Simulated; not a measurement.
# In2Au: the cost of one run

Program: an electronic-structure code. Level of theory: DFT PBE, scalar-relativistic, plane waves, PAW. These are calculated values, not measurements.

**1. Starting point**

Symmetry: P4/mmm, No. 123, tetragonal system. The conventional cell has a = 4.629 Å, b = 4.629 Å, c = 3.049 Å, α = 90.00°, β = 90.00°, γ = 90.00°. In (site symmetry mmm) has 4 Au at 2.77 Å and 2 In at 3.05 Å as nearest neighbours. Au (site symmetry 4/mmm) has 8 In at 2.77 Å and 2 Au at 3.05 Å as nearest neighbours.

Structure file:

```cif
data_structure
_symmetry_space_group_name_H-M 'P4/mmm'
_symmetry_Int_Tables_number 123
_cell_length_a 4.6286
_cell_length_b 4.6286
_cell_length_c 3.0491
_cell_angle_alpha 90.000
_cell_angle_beta 90.000
_cell_angle_gamma 90.000
_cell_volume 65.32
loop_
_atom_site_label
_atom_site_type_symbol
_atom_site_symmetry_multiplicity
_atom_site_Wyckoff_symbol
_atom_site_fract_x
_atom_site_fract_y
_atom_site_fract_z
_atom_site_occupancy
In1 In 2 e 0.00000 0.50000 0.50000 1
Au1 Au 1 a 0.00000 0.00000 0.00000 1
```

A structure generator made this guess: species swapped into a database cell of Hg2Rh (P4/mmm, No. 123), with In on the Hg sites and Au on the Rh sites. The dimensions are guesses.

**2. The guess as it stands, on a coarse mesh**

input.yaml

```yaml
crystal:
  lattice:
    - [4.62858918, 0.0, 0.0]
    - [0.0, 4.62858918, 0.0]
    - [0.0, 0.0, 3.04911219]
  atoms:
    - { symbol: In, position: [0.0, 0.5, 0.5] }
    - { symbol: In, position: [0.5, 0.0, 0.5] }
    - { symbol: Au, position: [0.0, 0.0, 0.0] }
basis:
  ecutwfc: 420
kpoints:
  mp_grid: { grid: [4, 4, 6] }
hamiltonian:
  xc: pbe
scf:
  occupations: { method: gaussian, width: 0.1 }
  lower_state_search: "off"
output:
  forces: true
  stress: true
  eigenvalues: true
```

Run with:

```console
dft run input.yaml --threads 1 --pin off --max-ram 2560MiB --backend cpu --events-out ev --progress --plain --runs-dir out
```

Q: Estimate wall time and peak memory on 1 thread of Intel Xeon Platinum 8559C (Emerald Rapids), shared host.

About 1.4 s, with a peak of 0.4 GiB.
